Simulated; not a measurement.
**CaIn2O3: from a guess to a relaxed structure**

Aim: relax a trial structure of CaIn2O3 and see where it ends.

Method: DFT PBE, scalar-relativistic, plane waves, PAW.

**1. Starting point**

The structure is trigonal, space group P-3m1 (No. 164). Conventional cell: a = 3.399 Å, b = 3.399 Å, c = 8.373 Å, α = 90.00°, β = 90.00°, γ = 120.00°. Around Ca (site symmetry -3m) lie 6 O at 2.59 Å. Around In (site symmetry 3m) lie 6 O at 2.33 Å. O (site symmetry -3m) has 6 In at 2.33 Å as nearest neighbours. Around O (site symmetry 3m) lie 3 In at 2.33 Å and 3 Ca at 2.59 Å.

As a file:

```cif
data_structure
_symmetry_space_group_name_H-M 'P-3m1'
_symmetry_Int_Tables_number 164
_cell_length_a 3.3991
_cell_length_b 3.3991
_cell_length_c 8.3731
_cell_angle_alpha 90.000
_cell_angle_beta 90.000
_cell_angle_gamma 120.000
_cell_volume 83.78
loop_
_atom_site_label
_atom_site_type_symbol
_atom_site_symmetry_multiplicity
_atom_site_Wyckoff_symbol
_atom_site_fract_x
_atom_site_fract_y
_atom_site_fract_z
_atom_site_occupancy
Ca1 Ca 1 b 0.00000 0.00000 0.50000 1
In1 In 2 d 0.66667 0.33333 0.14906 1
O1 O 1 a 0.00000 0.00000 0.00000 1
O2 O 2 d 0.33333 0.66667 0.29813 1
```

The cell is invented: close-packed anion layers stacked ABC|A, with sites between them filled layer by layer (P-3m1, No. 164). Lengths come from tabulated atomic sizes and are only a guess.

**2. The guess as it stands, on a coarse mesh**

input.yaml

```yaml
crystal:
  lattice:
    - [3.39909319, 0.0, 0.0]
    - [-1.69954659, 2.94370105, 0.0]
    - [0.0, 0.0, 8.37306728]
  atoms:
    - { symbol: Ca, position: [0.0, 0.0, 0.5] }
    - { symbol: In, position: [0.66666667, 0.33333333, 0.14906491] }
    - { symbol: In, position: [0.33333333, 0.66666667, 0.85093509] }
    - { symbol: O, position: [0.0, 0.0, 0.0] }
    - { symbol: O, position: [0.33333333, 0.66666667, 0.29812982] }
    - { symbol: O, position: [0.66666667, 0.33333333, 0.70187018] }
basis:
  ecutwfc: 420
kpoints:
  mp_grid: { grid: [6, 6, 2] }
hamiltonian:
  xc: pbe
scf:
  occupations: { method: gaussian, width: 0.1 }
  lower_state_search: "off"
output:
  forces: true
  stress: true
  eigenvalues: true
```

Run with:

```bash
$ dft run input.yaml --threads 1 --pin off --max-ram 2560MiB --backend cpu --events-out ev --progress --plain --runs-dir out
```

What it wrote, shortened:

```text
Warning: RAYON_NUM_THREADS=1 ignored (pool sized by the plan → 1); use --threads N
[...]
Pseudopotentials: kind: paw
Pseudopotential: Ca, paw, valence charge 10, recommended cutoff 420 eV (normal), Ca.paw
Pseudopotential: In, paw, valence charge 13, recommended cutoff 420 eV (normal), In.paw
Pseudopotential: O, paw, valence charge 6, recommended cutoff 420 eV (normal), O.paw
Functional definition: PBE
[...]
Crystal: 6 atoms, lattice volume = 83.780 Å³
Basis set: ecut = 420 eV, 1647 PW (Γ), exchange–correlation on 48×48×120 points (8 copies of the dense FFT grid, shifted against one another)
Bands: 33, of which v1, the nominal top of the filled ones, is band 27 counted from 1 (26 counted from 0)
Symmetry: 12 space group operations
[...]
SCF converged after 9 iterations
Free energy (F): -14715.143339 eV
[...]
E sigma→0 (E₀):  -14715.126167 eV
Entropy (-TS):   -0.034343 eV (-5.724 meV/atom)
Fermi energy:    13.162540 eV
[...]
--- Forces (eV/Å), atoms counted from 1 ---
  atom   1  Ca     0.00000000     0.00000000     0.00000000
  atom   2  In    -0.00000000     0.00000000     1.01884068
  atom   3  In    -0.00000000    -0.00000000    -1.01884068
  atom   4  O      0.00000000     0.00000000     0.00000000
  atom   5  O     -0.00000000    -0.00000000     1.85147967
  atom   6  O      0.00000000     0.00000000    -1.85147967
[...]
--- Stress (GPa, compression-positive) ---
       13.278272       0.000000      -0.000000
        0.000000      13.278272      -0.000000
       -0.000000      -0.000000       7.493610
  P = ⅓ Tr σ = 11.3501 GPa (113.501 kbar)
--- Band table (eV; the first three rows and the last of 14) ---
[...]
```

Run time: 2.7 s. Hardware: 1 thread of Arm Neoverse V1, shared host; peak memory 0.4 GiB.

From the probe: pressure 11.4 GPa, largest force 1.85 eV/Å, gap on this mesh none (metal). A guess like this is first relaxed loosely on the coarse mesh.

**3. Spin check on a coarse mesh**

input.yaml, as its differences from that of step 2:

```diff
@@ -9,5 +9,5 @@
     - { symbol: In, position: [0.33333333, 0.66666667, 0.85093509] }
-    - { symbol: O, position: [0.0, 0.0, 0.0] }
-    - { symbol: O, position: [0.33333333, 0.66666667, 0.29812982] }
-    - { symbol: O, position: [0.66666667, 0.33333333, 0.70187018] }
+    - { symbol: O, position: [0.0, 0.0, 0.0], spin: 1.0 }
+    - { symbol: O, position: [0.33333333, 0.66666667, 0.29812982], spin: 1.0 }
+    - { symbol: O, position: [0.66666667, 0.33333333, 0.70187018], spin: 1.0 }
 basis:
@@ -25 +25,4 @@
   eigenvalues: true
+  populations: true
+magnetization:
+  spin_polarized: true
```

Run with:

```bash
$ dft run input.yaml --threads 1 --pin off --max-ram 2560MiB --backend cpu --events-out ev --progress --plain --runs-dir out
```

What it wrote, shortened:

```text
[...]
SCF converged after 19 iterations
Magnetization: 0.2499 μB (27.1250 up, 26.8750 down)
Absolute magnetization: 0.2515 μB (∫|ρ↑−ρ↓|, with the PAW one-centre terms)
Spin contamination: 0.0023 ħ² per cell (⟨S²⟩ above its minimum at these occupations)
[...]
       -0.000000      -0.000000       7.555076
  P = ⅓ Tr σ = 11.3633 GPa (113.633 kbar)
--- Band table (eV; the first three rows and the last of 28) ---
[...]
--- Löwdin populations: 6 sites ---
  site symbol       q [e]    m [muB]
     0     Ca      8.4143     0.0248
     1     In     12.2681     0.0501
     2     In     12.2681     0.0501
     3      O      6.7222     0.0210
     4      O      6.9298     0.0179
     5      O      6.9298     0.0179
  spilling = 0.008663 (of n_electrons = 54.000000)
```

Run time: 12 s. Hardware: 1 thread of Arm Neoverse V1, shared host; peak memory 0.43 GiB.

By site:

```
atom  moment in the atom's sphere (μB)  Löwdin electrons
 Ca1                              0.04              8.41
 In2                              0.02             12.27
 In3                              0.02             12.27
  O4                              0.02              6.72
  O5                              0.02              6.93
  O6                              0.02              6.93
```

The Löwdin counts miss 0.47 of the 54 electrons, which the atomic orbitals do not span, so they are no charges.

The same cell is solved with trial moments on O. The largest site moment that stays is 0.04 μB and the cell's total 0.25 μB. The workflow keeps spin only above 0.25 μB on a site, so the next run goes without spin.

(Part 1 of 3 ends here.)
